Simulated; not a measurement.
# RbW3: one candidate structure, part 2 of 4

Where does RbW3 go from the start given, Cu3Pd type (P4/mmm, No. 123)?

DFT PBE, scalar-relativistic, plane waves, PAW. The steps go on from the part before.

**3. A loose first relaxation (candidate A)**

Contents of input.yaml:

```yaml
crystal:
  lattice:
    - [4.414827496, 0.0, 0.0]
    - [0.0, 4.414827496, 0.0]
    - [0.0, 0.0, 4.3694492312]
  atoms:
    - { symbol: Rb, position: [0.0, 0.0, 0.0] }
    - { symbol: W, position: [0.0, 0.5, 0.5] }
    - { symbol: W, position: [0.5, 0.0, 0.5] }
    - { symbol: W, position: [0.5, 0.5, 0.0] }
basis:
  ecutwfc: 420
kpoints:
  mp_grid: { grid: [4, 4, 4] }
hamiltonian:
  xc: pbe
scf:
  occupations: { method: gaussian, width: 0.1 }
  lower_state_search: "off"
output:
  forces: true
  stress: true
  eigenvalues: true
relax:
  adjacent_minimum: "off"
  f_tol: 0.04
  max_steps: 70
  cell: { stress_tol: 0.4 }
```

Started as:

```
$ dft run input.yaml --threads 1 --pin off --max-ram 2560MiB --backend cpu --events-out ev --progress --plain --runs-dir out
```

Output:

```text
Warning: RAYON_NUM_THREADS=1 ignored (pool sized by the plan → 1); use --threads N
Engine: dft, aarch64-unknown-linux-gnu
Pseudopotentials: kind: paw
Pseudopotential: Rb, paw, valence charge 9, recommended cutoff 420 eV (normal), Rb.paw
Pseudopotential: W, paw, valence charge 14, recommended cutoff 420 eV (normal), W.paw
Functional definition: PBE
  parameter kappa = 0.804
  parameter beta = 0.06672455060314922
  exchange = pbe_x(kappa = kappa, mu = beta*pi^2/3)
  correlation = pbe_c(beta = beta)
Crystal: 4 atoms, lattice volume = 85.164 Å³
Basis set: ecut = 420 eV, 1703 PW (Γ), exchange–correlation on 60×60×60 points (8 copies of the dense FFT grid, shifted against one another)
Bands: 31, of which v1, the nominal top of the filled ones, is band 26 counted from 1 (25 counted from 0)
Symmetry: 16 space group operations
Space group: P4/mmm (ITA 123), of the structure as read, at distance tolerance 4.4e-5 Å
k-points: 18 of 64
Non-local potential: Rb, projectors of the file, l = 0: 3, l = 1: 2, l = 2: 2
Non-local potential: W, projectors of the file, l = 0: 3, l = 1: 2, l = 2: 2, l = 3: 1
PAW form: soft (Blöchl's): semilocal exchange-correlation on the pseudo side does not see the compensation charge
PAW one-centre angular grid: Rb, 110 points (default); XC on 64 Gauss nodes
PAW one-centre angular grid: W, 590 points (default); XC on 64 Gauss nodes
Initial density: superposition of atomic densities (neutral atoms: chi_scale 0, normalization atom), corrected by the library's trained network
Initial wavefunctions: pseudopotential atomic-orbital guess
Functional: x = pbe(κ = 0.804, μ = 0.2195149727645171), c = pbe(β = 0.06672455060314922)
SCF iter   1: F=—  HF=-34411.267655 eV  |F-HF|=—  |Δ(HF+E_count)|=         —  Δρ=8.48e-3  dr2=7.10e-2  ethr=1.77e-3  ⟨swp⟩=5.2  Hψ=2298  notcnv=0
preconditioner: auto → Kerker (q_TF=auto, 2.505 Å⁻¹)  [metal: Δε(μ)=0.007 eV  Ē_g=5.070 eV  σ=0.100 eV  W_gap=0.04  n_scr=26 (ndim 8)  ℏωp=20.1 eV  f_vac=0.000  D(μ)=5.79/eV (n_scr^D=72)]
SCF iter   2: F=—  HF=-34411.255786 eV  |F-HF|=—  |Δ(HF+E_count)|=   1.19e-2  Δρ=4.61e-3  dr2=2.43e-2  ethr=1.39e-4  ⟨swp⟩=1.6  Hψ=722  notcnv=0
SCF iter   3: F=—  HF=-34411.249952 eV  |F-HF|=—  |Δ(HF+E_count)|=   5.83e-3  Δρ=7.44e-4  dr2=6.10e-4  ethr=4.76e-5  ⟨swp⟩=2.0  Hψ=723  notcnv=0
SCF iter   4: F=—  HF=-34411.249815 eV  |F-HF|=—  |Δ(HF+E_count)|=   1.36e-4  Δρ=1.92e-4  dr2=5.89e-5  ethr=1.20e-6  ⟨swp⟩=2.6  Hψ=900  notcnv=0
SCF iter   5: F=—  HF=-34411.249701 eV  |F-HF|=—  |Δ(HF+E_count)|=   1.14e-4  Δρ=5.41e-5  dr2=2.09e-6  ethr=1.16e-7  ⟨swp⟩=2.0  Hψ=771  notcnv=0
SCF iter   6: F=—  HF=-34411.249701 eV  |F-HF|=—  |Δ(HF+E_count)|=   2.89e-7  Δρ=1.24e-5  dr2=1.08e-7  ethr=4.11e-9  ⟨swp⟩=2.2  Hψ=813  notcnv=0
SCF iter   7: F=-34411.249701 eV  HF=-34411.249701 eV  |F-HF|=1.53e-10  |Δ(HF+E_count)|=   2.60e-8  Δρ=2.31e-6  dr2=3.82e-9  ethr=1.96e-10  ⟨swp⟩=5.4  Hψ=2066  notcnv=0
SCF 1 converged in 7 iterations: F = -34411.249701 eV  dr2 = 3.82e-9
relax step   1: F+E_penalty+E_count = -34411.24970119 eV  Δ(F+E_penalty+E_count) = +0.000e0 eV  max|allowed force component| = 2.031e-29 eV/Å  Δτ_max = 0.0000 Å  P = -10.216 GPa  Ω = 85.164 Å³  (7 SCF iters, dr2 threshold 1.00e-7 eV, accepted)
Crystal: 4 atoms, lattice volume = 73.646 Å³
Basis set: ecut = 420 eV, 1401 PW (Γ), exchange–correlation on 60×60×60 points (8 copies of the dense FFT grid, shifted against one another)
Initial density: handed on by an earlier stage of this run
Initial wavefunctions: those handed on with the density
iter 1 solved again at ethr=1.71e-4 eV; its pass at ethr=3.10e-3 eV (dr2=8.70e-2 eV) is discarded
SCF iter   1: F=—  HF=-34411.465631 eV  |F-HF|=—  |Δ(HF+E_count)|=         —  Δρ=8.71e-3  dr2=8.63e-2  ethr=1.71e-4  ⟨swp⟩=1.0  Hψ=3206  notcnv=0
preconditioner: auto → Kerker (q_TF=auto, 2.566 Å⁻¹)  [metal: Δε(μ)=0.030 eV  Ē_g=5.450 eV  σ=0.100 eV  W_gap=0.17  n_scr=18 (ndim 8)  ℏωp=21.6 eV  f_vac=0.000  D(μ)=6.55/eV (n_scr^D=80)]
SCF iter   2: F=—  HF=-34411.451732 eV  |F-HF|=—  |Δ(HF+E_count)|=   1.39e-2  Δρ=4.85e-3  dr2=3.15e-2  ethr=1.69e-4  ⟨swp⟩=1.0  Hψ=558  notcnv=0
SCF iter   3: F=—  HF=-34411.443026 eV  |F-HF|=—  |Δ(HF+E_count)|=   8.71e-3  Δρ=1.12e-3  dr2=9.07e-4  ethr=6.17e-5  ⟨swp⟩=2.1  Hψ=801  notcnv=0
SCF iter   4: F=—  HF=-34411.442895 eV  |F-HF|=—  |Δ(HF+E_count)|=   1.32e-4  Δρ=1.82e-4  dr2=1.67e-5  ethr=1.78e-6  ⟨swp⟩=2.2  Hψ=774  notcnv=0
SCF iter   5: F=—  HF=-34411.442879 eV  |F-HF|=—  |Δ(HF+E_count)|=   1.62e-5  Δρ=3.07e-5  dr2=7.38e-7  ethr=3.27e-8  ⟨swp⟩=2.2  Hψ=787  notcnv=0
SCF iter   6: F=-34411.442879 eV  HF=-34411.442879 eV  |F-HF|=3.03e-9  |Δ(HF+E_count)|=   7.64e-8  Δρ=7.52e-6  dr2=2.15e-8  ethr=7.84e-10  ⟨swp⟩=6.2  Hψ=2220  notcnv=0
SCF 2 converged in 6 iterations: F = -34411.442879 eV  dr2 = 2.15e-8
relax step   2: F+E_penalty+E_count = -34411.44287863 eV  Δ(F+E_penalty+E_count) = -1.932e-1 eV  max|allowed force component| = 1.381e-28 eV/Å  Δτ_max = 0.0000 Å  P = +7.174 GPa  Ω = 73.646 Å³  energy of the carried Pulay correction = +2.372e-3 eV  (6 SCF iters, dr2 threshold 4.00e-7 eV, accepted)
Crystal: 4 atoms, lattice volume = 77.972 Å³
Basis set: ecut = 420 eV, 1519 PW (Γ), exchange–correlation on 60×60×60 points (8 copies of the dense FFT grid, shifted against one another)
iter 1 solved again at ethr=3.46e-5 eV; its pass at ethr=3.10e-3 eV (dr2=1.76e-2 eV) is discarded
SCF iter   1: F=—  HF=-34411.527613 eV  |F-HF|=—  |Δ(HF+E_count)|=         —  Δρ=3.69e-3  dr2=1.77e-2  ethr=3.46e-5  ⟨swp⟩=1.1  Hψ=2951  notcnv=0
preconditioner: auto → Kerker (q_TF=auto, 2.542 Å⁻¹)  [metal: Δε(μ)=0.027 eV  Ē_g=5.329 eV  σ=0.100 eV  W_gap=0.15  n_scr=18 (ndim 8)  ℏωp=21.0 eV  f_vac=0.000  D(μ)=5.43/eV (n_scr^D=56)]
SCF iter   2: F=—  HF=-34411.524632 eV  |F-HF|=—  |Δ(HF+E_count)|=   2.98e-3  Δρ=2.14e-3  dr2=7.05e-3  ethr=3.46e-5  ⟨swp⟩=1.1  Hψ=559  notcnv=0
SCF iter   3: F=—  HF=-34411.522462 eV  |F-HF|=—  |Δ(HF+E_count)|=   2.17e-3  Δρ=4.99e-4  dr2=2.07e-4  ethr=1.38e-5  ⟨swp⟩=2.0  Hψ=801  notcnv=0
SCF iter   4: F=—  HF=-34411.522393 eV  |F-HF|=—  |Δ(HF+E_count)|=   6.86e-5  Δρ=8.16e-5  dr2=5.38e-6  ethr=4.06e-7  ⟨swp⟩=2.2  Hψ=755  notcnv=0
iter 5 did not close the SCF: its close was put off for the readings that it lacked (scf_convergence_deferred on its scf_iter line)
SCF iter   5: F=-34411.522393 eV  HF=-34411.522393 eV  |F-HF|=4.72e-8  |Δ(HF+E_count)|=   3.79e-7  Δρ=1.81e-5  dr2=2.55e-7  ethr=1.05e-8  ⟨swp⟩=2.2  Hψ=795  notcnv=0
SCF iter   6: F=-34411.522394 eV  HF=-34411.522394 eV  |F-HF|=1.09e-9  |Δ(HF+E_count)|=   4.59e-8  Δρ=4.22e-6  dr2=9.33e-9  ethr=5.00e-10  ⟨swp⟩=3.7  Hψ=2210  notcnv=0
SCF 3 converged in 6 iterations: F = -34411.522394 eV  dr2 = 9.33e-9
relax step   3: F+E_penalty+E_count = -34411.52239352 eV  Δ(F+E_penalty+E_count) = -7.951e-2 eV  max|allowed force component| = 7.179e-29 eV/Å  Δτ_max = 0.0000 Å  P = -1.004 GPa  Ω = 77.972 Å³  energy of the carried Pulay correction = +1.420e-3 eV  (6 SCF iters, dr2 threshold 4.00e-7 eV, accepted)
[... from here on, the SCF cycles and remarks between the steps are left out ...]
relax step   4: F+E_penalty+E_count = -34411.52730755 eV  Δ(F+E_penalty+E_count) = -4.914e-3 eV  max|allowed force component| = 1.255e-29 eV/Å  Δτ_max = 0.0000 Å  P = -0.160 GPa  Ω = 77.438 Å³  energy of the carried Pulay correction = +1.533e-3 eV  (6 SCF iters, dr2 threshold 4.00e-7 eV, accepted)
relax step   5: F+E_penalty+E_count = -34411.60238943 eV  Δ(F+E_penalty+E_count) = -7.508e-2 eV  max|allowed force component| = 2.682e-29 eV/Å  Δτ_max = 0.0000 Å  P = +3.194 GPa  Ω = 75.044 Å³  energy of the carried Pulay correction = +2.055e-3 eV  (6 SCF iters, dr2 threshold 4.00e-7 eV, accepted)
relax step   6: F+E_penalty+E_count = -34411.96056169 eV  Δ(F+E_penalty+E_count) = -3.582e-1 eV  max|allowed force component| = 1.373e-28 eV/Å  Δτ_max = 0.0000 Å  P = +1.807 GPa  Ω = 74.353 Å³  energy of the carried Pulay correction = +2.210e-3 eV  (6 SCF iters, dr2 threshold 4.00e-7 eV, accepted)
relax step   7: F+E_penalty+E_count = -34412.37354947 eV  Δ(F+E_penalty+E_count) = -4.130e-1 eV  max|allowed force component| = 7.100e-30 eV/Å  Δτ_max = 0.0000 Å  P = +1.902 GPa  Ω = 73.228 Å³  energy of the carried Pulay correction = +2.467e-3 eV  (6 SCF iters, dr2 threshold 4.00e-7 eV, accepted)
relax step   8: F+E_penalty+E_count = -34412.80607658 eV  Δ(F+E_penalty+E_count) = -4.325e-1 eV  max|allowed force component| = 4.733e-30 eV/Å  Δτ_max = 0.0000 Å  P = +2.794 GPa  Ω = 72.123 Å³  energy of the carried Pulay correction = +2.725e-3 eV  (6 SCF iters, dr2 threshold 4.00e-7 eV, accepted)
relax step   9: F+E_penalty+E_count = -34413.19487671 eV  Δ(F+E_penalty+E_count) = -3.888e-1 eV  max|allowed force component| = 2.958e-29 eV/Å  Δτ_max = 0.0000 Å  P = +4.842 GPa  Ω = 70.796 Å³  energy of the carried Pulay correction = +3.043e-3 eV  (6 SCF iters, dr2 threshold 4.00e-7 eV, accepted)
relax step  10: F+E_penalty+E_count = -34413.32921898 eV  Δ(F+E_penalty+E_count) = -1.343e-1 eV  max|allowed force component| = 3.254e-29 eV/Å  Δτ_max = 0.0000 Å  P = +0.202 GPa  Ω = 73.567 Å³  energy of the carried Pulay correction = +2.387e-3 eV  (6 SCF iters, dr2 threshold 4.00e-7 eV, accepted)
relax step  11: F+E_penalty+E_count = -34413.47381702 eV  Δ(F+E_penalty+E_count) = -1.446e-1 eV  max|allowed force component| = 1.459e-29 eV/Å  Δτ_max = 0.0000 Å  P = +5.238 GPa  Ω = 72.910 Å³  energy of the carried Pulay correction = +2.538e-3 eV  (7 SCF iters, dr2 threshold 4.00e-7 eV, accepted)
relax step  12: F+E_penalty+E_count = -34413.48050963 eV  Δ(F+E_penalty+E_count) = -6.693e-3 eV  max|allowed force component| = 1.676e-29 eV/Å  Δτ_max = 0.0000 Å  P = -0.969 GPa  Ω = 75.002 Å³  energy of the carried Pulay correction = +2.061e-3 eV  (6 SCF iters, dr2 threshold 4.00e-7 eV, accepted)
relax step  13: F+E_penalty+E_count = -34413.36807587 eV  Δ(F+E_penalty+E_count) = +1.124e-1 eV  max|allowed force component| = 4.142e-30 eV/Å  Δτ_max = 0.0000 Å  P = -6.374 GPa  Ω = 79.231 Å³  energy of the carried Pulay correction = +1.154e-3 eV  (6 SCF iters, dr2 threshold 4.00e-7 eV, rejected (line search))
relax step  14: F+E_penalty+E_count = -34413.51784107 eV  Δ(F+E_penalty+E_count) = -3.733e-2 eV  max|allowed force component| = 3.668e-29 eV/Å  Δτ_max = 0.0000 Å  P = -0.220 GPa  Ω = 75.034 Å³  energy of the carried Pulay correction = +2.054e-3 eV  (7 SCF iters, accepted)
relax step  15: F+E_penalty+E_count = -34413.51814836 eV  Δ(F+E_penalty+E_count) = -3.073e-4 eV  max|allowed force component| = 9.861e-30 eV/Å  Δτ_max = 0.0000 Å  P = +0.044 GPa  Ω = 74.959 Å³  energy of the carried Pulay correction = +2.071e-3 eV  (6 SCF iters, dr2 threshold 4.00e-7 eV, accepted)
relax step  16: F+E_penalty+E_count = -34413.53707981 eV  Δ(F+E_penalty+E_count) = -1.893e-2 eV  max|allowed force component| = 1.538e-29 eV/Å  Δτ_max = 0.0000 Å  P = +0.531 GPa  Ω = 74.959 Å³  stress off target by 7.22e-1 GPa  SCF on the basis re-selected at this cell (its energy is not comparable with the rows above)  (6 SCF iters)
relax step  17: F+E_penalty+E_count = -34413.53781254 eV  Δ(F+E_penalty+E_count) = -7.327e-4 eV  max|allowed force component| = 4.733e-30 eV/Å  Δτ_max = 0.0000 Å  P = +0.021 GPa  Ω = 75.275 Å³  energy of the carried Pulay correction = -7.416e-5 eV  (6 SCF iters, dr2 threshold 4.00e-7 eV, accepted)
iter 1 solved again at ethr=8.24e-8 eV; its pass at ethr=3.10e-3 eV (dr2=4.20e-5 eV) is discarded
SCF iter   1: F=—  HF=-34413.537980 eV  |F-HF|=—  |Δ(HF+E_count)|=         —  Δρ=3.06e-5  dr2=2.37e-8  ethr=8.24e-8  ⟨swp⟩=3.8  Hψ=3931  notcnv=0
preconditioner: auto → Kerker (q_TF=auto, 2.557 Å⁻¹)  [metal: Δε(μ)=0.040 eV  Ē_g=5.840 eV  σ=0.100 eV  W_gap=0.22  n_scr=22 (ndim 8)  ℏωp=21.4 eV  f_vac=0.000  D(μ)=3.25/eV (n_scr^D=30)]
SCF iter   2: F=—  HF=-34413.537886 eV  |F-HF|=—  |Δ(HF+E_count)|=   9.38e-5  Δρ=1.57e-5  dr2=6.67e-9  ethr=4.64e-11  ⟨swp⟩=3.1  Hψ=1166  notcnv=0
iter 3 did not close the SCF: its close was put off for the readings that it lacked (scf_convergence_deferred on its scf_iter line)
SCF iter   3: F=-34413.537887 eV  HF=-34413.537887 eV  |F-HF|=2.87e-9  |Δ(HF+E_count)|=   4.75e-7  Δρ=1.35e-6  dr2=1.35e-10  ethr=1.31e-11  ⟨swp⟩=2.9  Hψ=1051  notcnv=0
iter 4 did not close the SCF: its close was put off for the readings that it lacked (scf_convergence_deferred on its scf_iter line)
SCF iter   4: F=-34413.537887 eV  HF=-34413.537887 eV  |F-HF|=3.64e-11  |Δ(HF+E_count)|=   2.85e-9  Δρ=3.23e-7  dr2=2.98e-11  ethr=1.00e-12  ⟨swp⟩=1.0  Hψ=558  notcnv=0
iter 5 did not close the SCF: its close was put off for the readings that it lacked (scf_convergence_deferred on its scf_iter line)
SCF iter   5: F=-34413.537887 eV  HF=-34413.537887 eV  |F-HF|=0.00e0  |Δ(HF+E_count)|=  4.37e-11  Δρ=5.17e-8  dr2=1.32e-12  ethr=1.00e-12  ⟨swp⟩=1.4  Hψ=565  notcnv=0
iter 6 did not close the SCF: its close was put off for the readings that it lacked (scf_convergence_deferred on its scf_iter line)
SCF iter   6: F=-34413.537887 eV  HF=-34413.537887 eV  |F-HF|=0.00e0  |Δ(HF+E_count)|=  7.28e-12  Δρ=6.10e-9  dr2=2.46e-14  ethr=1.00e-12  ⟨swp⟩=1.0  Hψ=558  notcnv=0
SCF iter   7: F=-34413.537887 eV  HF=-34413.537887 eV  |F-HF|=0.00e0  |Δ(HF+E_count)|=  7.28e-12  Δρ=1.50e-9  dr2=1.66e-15  ethr=1.00e-12  ⟨swp⟩=1.0  Hψ=1188  notcnv=0
SCF 18 converged in 7 iterations: F = -34413.537887 eV  dr2 = 1.66e-15
relax step  18: F+E_penalty+E_count = -34413.53788668 eV  Δ(F+E_penalty+E_count) = -7.414e-5 eV  max|allowed force component| = 1.026e-29 eV/Å  Δτ_max = 0.0000 Å  P = +0.021 GPa  Ω = 75.275 Å³  stress off target by 3.47e-2 GPa  SCF on the basis re-selected at this cell (its energy is not comparable with the rows above)  (7 SCF iters)
basis re-selected at this cell: Δ(F+E_penalty+E_count) = -7.414e-5 eV, ΔP = -0.000 GPa vs the last step (what re-selecting the basis moved, of the pressure what is left beyond the Pulay correction that the steps carried, after the strain that the cell walked since its last selection, with what the two solves' SCF thresholds leave and, on support functions, any second-order correction that the steps lacked; it is no measure of the basis error at this ecutwfc). This SCF's stress stands 3.47e-2 GPa from its target on what of the cell is left free (relax.cell.stress_tol is 4.00e-1 GPa) and its largest allowed force component is 1.03e-29 eV/Å (relax.f_tol is 4.00e-2 eV/Å): within both
SCF converged after 7 iterations
Free energy (F): -34413.537887 eV
Harris-Foulkes:  -34413.537887 eV  (|F-HF|=0.00e0)
Internal energy: -34413.521625 eV  (E = F + TS)
E sigma→0 (E₀):  -34413.529756 eV
Entropy (-TS):   -0.016262 eV (-4.065 meV/atom)
Fermi energy:    17.288475 eV
--- Per-component energies (eV) ---
  E_band       = -409.687057
  E_kinetic    = 1538.328565
  E_local      = -2688.201054  (includes V_loc(G=0)·N_el)
  E_nonlocal   = 180.470925
  E_hartree    = 910.169248
  E_xc         = -927.854000
  E_vxc        = -849.120728  (∫ρ·V_xc dr)
  E_paw        = -28305.632206  (= ΣΔE_a)
  E_vpaw       = -411.503086  (= ΣTr[D̂ρ^β])
  E_aug_tail   = -0.000176  (compensation charges beyond the density's cutoff)
  E_ewald      = -5120.802927
  E_smearing   = -0.016262  (= −TS)
  E_closure    = 0.000000  (closes the sum)
  Σ components = -34413.537887   (vs F -34413.537887, Δ=0.00e0)
--- Forces (eV/Å), atoms counted from 1 ---
  atom   1  Rb     0.00000000     0.00000000     0.00000000
  atom   2  W      0.00000000     0.00000000     0.00000000
  atom   3  W     -0.00000000     0.00000000     0.00000000
  atom   4  W      0.00000000     0.00000000     0.00000000
  max |Σ_I F_I| component: 1.42e-29 eV/Å
--- Stress (GPa, compression-positive) ---
        0.034704       0.000000       0.000000
        0.000000       0.034704       0.000000
        0.000000       0.000000      -0.006260
  P = ⅓ Tr σ = 0.0210 GPa (0.210 kbar)
--- Band table (eV; the first three rows and the last of 18) ---
  k-point 0: bands = ["-56.5441", "-56.5231", "-56.4714", "-21.0646", "-21.0646", "-20.9390", "-20.9390", "-20.3975", "-20.3975", "-20.3586", "-20.2749", "-20.1740", "-10.1671", "5.4440", "5.4440", "8.2054", "9.9606", "12.4246", "13.1359", "13.2555", "15.4883", "15.7782", "17.0483", "17.4118", "17.8093", "17.8093", "18.4987", "18.4987", "18.7643", "19.3060", "19.3060"]
  k-point 1: bands = ["-56.5145", "-56.5013", "-56.4576", "-20.9536", "-20.9536", "-20.8809", "-20.8809", "-20.6918", "-20.6340", "-20.5625", "-20.4561", "-20.4561", "-9.7305", "5.3904", "5.7197", "5.7197", "11.7278", "14.1753", "14.4356", "15.1483", "16.2269", "16.2269", "16.5324", "16.5324", "16.8852", "17.0448", "17.7428", "17.7428", "18.3213", "18.8780", "19.0275"]
  k-point 2: bands = ["-56.4813", "-56.4795", "-56.4472", "-20.9898", "-20.9768", "-20.9529", "-20.8796", "-20.8796", "-20.6554", "-20.6554", "-20.6444", "-20.6444", "-9.2259", "3.3251", "6.0100", "6.0100", "14.8455", "15.0578", "15.0578", "15.2767", "15.2767", "15.4395", "16.1363", "16.7401", "16.8838", "16.8838", "17.3243", "17.9677", "18.0313", "19.3108", "19.6323"]
  k-point 17: bands = ["-56.4804", "-56.4804", "-56.4472", "-21.1192", "-21.0732", "-21.0732", "-20.9030", "-20.8553", "-20.6220", "-20.5582", "-20.5582", "-20.4909", "-9.2562", "3.5978", "6.3092", "6.3092", "12.7449", "12.9408", "12.9408", "14.1028", "14.2362", "15.3018", "15.4288", "15.4288", "18.7890", "18.9764", "18.9764", "19.2310", "20.5125", "20.5125", "21.8601"]
--- Relaxed structure (16 steps of the walk, 15 accepted, 2 SCFs on fresh bases) ---
  F+E_penalty+E_count = -34413.53788668 eV   max|allowed force component| = 1.026e-29 eV/Å   (the final SCF, on the basis selected at the relaxed cell)
  cell:  # Å, volume = 75.2751 Å³
    - [5.182922158121314, 4.758963842764183e-33, 0.0]
    - [6.305023162240872e-33, 5.182922158121315, 0.0]
    - [0.0, 0.0, 2.802218350261834]
  atoms:
    - { symbol: Rb, position: [-4.50271201370614e-34, 1.6850031980827737e-34, 0.0] }
    - { symbol: W, position: [-6.482119490298508e-34, 0.5, 0.5] }
    - { symbol: W, position: [0.5, -1.208929353481927e-34, 0.5] }
    - { symbol: W, position: [0.5, 0.5, 0.0] }
```

Wall time 39 s (1 thread of Arm Neoverse V2, shared host); peak memory 0.35 GiB.

Relaxation path:

```
step  energy from step 1 (eV/cell)  largest force component (eV/Å)  pressure (GPa)  volume (Å³)
   1                        0.0000                          0.0000          -10.22        85.16
   2                       -0.1932                          0.0000            7.17        73.65
   3                       -0.2727                          0.0000           -1.00        77.97
   4                       -0.2776                          0.0000           -0.16        77.44
   5                       -0.3527                          0.0000            3.19        75.04
   6                       -0.7109                          0.0000            1.81        74.35
   7                       -1.1238                          0.0000            1.90        73.23
   8                       -1.5564                          0.0000            2.79        72.12
   9                       -1.9452                          0.0000            4.84        70.80
  10                       -2.0795                          0.0000            0.20        73.57
  11                       -2.2241                          0.0000            5.24        72.91
  12                       -2.2308                          0.0000           -0.97        75.00
  13                       -2.1184                          0.0000           -6.37        79.23
  14                       -2.2681                          0.0000           -0.22        75.03
  15                       -2.2684                          0.0000            0.04        74.96
  16                       -2.2874                          0.0000            0.53        74.96
  17                       -2.2881                          0.0000            0.02        75.28
  18                       -2.2882                          0.0000            0.02        75.28
```

Step 1 is the start. Steps 16, 18 each repeat the geometry before them on a plane-wave basis chosen anew, so the energy can jump there without any move. Step 13 was tried and not accepted.

|  | before | after | change |
| --- | --- | --- | --- |
| a (Å) | 4.415 | 5.183 | +17.4 % |
| b (Å) | 4.415 | 5.183 | +17.4 % |
| c (Å) | 4.369 | 2.802 | -35.9 % |
| volume (Å³/atom) | 21.29 | 18.82 | -11.6 % |
| shortest distance (Å) | 3.106 | 2.802 | -9.8 % |
| space group (0.01 Å) | P4/mmm | P4/mmm | same |

Forces and stress were held to the start's 16 operations: a distortion of lower symmetry was not tested.

(Continued in part 3 of 4.)
